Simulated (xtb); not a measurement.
# GFN-FF run of AlSiH3ClOF (SMILES [F][Al]([Cl])[O][SiH3])

What is the energy difference between two shapes of AlSiH3ClOF at GFN-FF? 

The calculation is run with xtb 6.7.1.

5 further runs of the same task are left out: 5 set aside as unsound or not needed.

## Step 1: The structure to begin with

AlSiH3ClOF has 8 atoms, charge 0, and is taken as a singlet. As SMILES, `[F][Al]([Cl])[O][SiH3]`. The shape was relaxed beforehand at GFN2-xTB. This is one conformer, not always the lowest.

Bond lengths: F1–Al2 1.649 Å, Al2–Cl3 2.015 Å, Al2–O4 1.661 Å, O4–Si5 1.638 Å, Si5–H6 1.462 Å, Si5–H7 1.463 Å, Si5–H8 1.461 Å. Angles: F1–Al2–Cl3 122.2°, F1–Al2–O4 116.1°, Cl3–Al2–O4 121.7°, Al2–O4–Si5 179.3°, O4–Si5–H6 106.6°, O4–Si5–H7 105.7°, O4–Si5–H8 105.8°, H6–Si5–H7 112.6°, H6–Si5–H8 112.9°, H7–Si5–H8 112.6°.

## Step 2: Energy and forces at GFN-FF

Contents of geom.xyz:

```xyz
8

F      0.50118000    -0.77965000     2.77070000
Al     0.98966000    -0.88663000     1.19926000
Cl     2.61196000    -1.94808000     0.65014000
O      0.06788000    -0.06297000     0.09036000
Si    -0.85263000     0.75485000    -0.98933000
H     -2.23078000     0.67095000    -0.50965000
H     -0.65975000     0.07308000    -2.26922000
H     -0.33543000     2.12136000    -0.99805000
```

Launch:

```console
$ xtb geom.xyz -c 0 --grad --gfnff > xtb.out 2> xtb.err
```

What it wrote:

```text
* xtb version 6.7.1
[...]
         ::                     SUMMARY                     ::
         :::::::::::::::::::::::::::::::::::::::::::::::::::::
         :: total energy              -0.702236339419 Eh    ::
         :: gradient norm              0.051319216592 Eh/a0 ::
         ::.................................................::
         :: bond energy               -0.671954976716 Eh    ::
         :: angle energy               0.018676768012 Eh    ::
         :: torsion energy             0.000000000000 Eh    ::
         :: repulsion energy           0.050380827622 Eh    ::
         :: electrostat energy        -0.096208325220 Eh    ::
         :: dispersion energy         -0.003447632988 Eh    ::
         :: HB energy                  0.000000000000 Eh    ::
         :: XB energy                  0.000000000000 Eh    ::
         :: bonded atm energy          0.000316999871 Eh    ::
         :: external energy            0.000000000000 Eh    ::
         :: add. restraining           0.000000000000 Eh    ::
         :: total charge              -0.000000000000 e     ::
[...]
molecular dipole:
                 x           y           z       tot (Debye)
 q only:       -0.736       0.741      -1.455       4.552
           -------------------------------------------------
          | TOTAL ENERGY               -0.702236339419 Eh   |
          | GRADIENT NORM               0.051319216592 Eh/α |
           -------------------------------------------------
########################################################################
[WARNING] Runtime exception occurred
-1- gfnff_setup: Could not read topology file.
########################################################################
[...]
```

Standard error:

```text
normal termination of xtb
```

Wall time 0.017 s (1 thread of AMD EPYC 9R45 (Zen 5), shared host).

## Step 3: The distorted shape: a single-point energy at GFN-FF

Contents of detailed.inp:

```
$chrg 0
$spin 0
$end
```

Contents of start.xyz:

```xyz
8

F      0.342938    -0.880326     2.756165
Al     1.010209    -1.044425     1.224889
Cl     2.674667    -1.860487     0.573847
O      0.005080    -0.052851     0.029651
Si    -0.757577     0.838138    -1.045922
H     -2.168066     0.710593    -0.525114
H     -0.552262     0.068192    -2.206042
H     -0.383596     2.128208    -0.871896
```

Launch:

```console
$ xtb start.xyz --gff --input detailed.inp > start.out 2> xtb.err
```

What it wrote:

```text
* xtb version 6.7.1
[...]
         ::                     SUMMARY                     ::
         :::::::::::::::::::::::::::::::::::::::::::::::::::::
         :: total energy              -0.685603906315 Eh    ::
         :: gradient norm              0.135668629489 Eh/a0 ::
         ::.................................................::
         :: bond energy               -0.667260069907 Eh    ::
         :: angle energy               0.024910204368 Eh    ::
         :: torsion energy             0.000000000000 Eh    ::
         :: repulsion energy           0.052698427483 Eh    ::
         :: electrostat energy        -0.092814356829 Eh    ::
         :: dispersion energy         -0.003456119211 Eh    ::
         :: HB energy                  0.000000000000 Eh    ::
         :: XB energy                  0.000000000000 Eh    ::
         :: bonded atm energy          0.000318007781 Eh    ::
         :: external energy            0.000000000000 Eh    ::
         :: add. restraining           0.000000000000 Eh    ::
         :: total charge              -0.000000000000 e     ::
[...]
molecular dipole:
                 x           y           z       tot (Debye)
 q only:       -0.663       0.722      -1.415       4.375
           -------------------------------------------------
          | TOTAL ENERGY               -0.685603906315 Eh   |
          | GRADIENT NORM               0.135668629489 Eh/α |
           -------------------------------------------------
########################################################################
[WARNING] Runtime exception occurred
-1- gfnff_setup: Could not read topology file.
########################################################################
[...]
```

Standard error:

```text
normal termination of xtb
```

It took 0.017 s on 1 thread of AMD EPYC 9R45 (Zen 5), shared host.

## Step 4: Outcome

At GFN-FF:

| quantity | value |
| --- | --- |
| first shape: steric energy (arbitrary zero) | -0.70224 Eh |
| first shape: dipole moment (from atomic charges) | 4.55 D |
| first shape: dispersion energy | -9.05 kJ/mol |
| first shape: largest force on an atom | 1.963 eV/Å |
| distorted shape: steric energy (arbitrary zero) | -0.68560 Eh |
| distorted shape: dipole moment (from atomic charges) | 4.38 D |
| distorted shape: dispersion energy | -9.07 kJ/mol |
| energy change with the atoms displaced | 0.453 eV |

In words: With the atoms displaced the energy rises by 0.45 eV (10.4 kcal/mol). The first shape isn't relaxed at this level, so the change isn't measured from a minimum. The largest force (first shape) is 1.96 eV/Å: the shape isn't a stationary point for this species at this level.
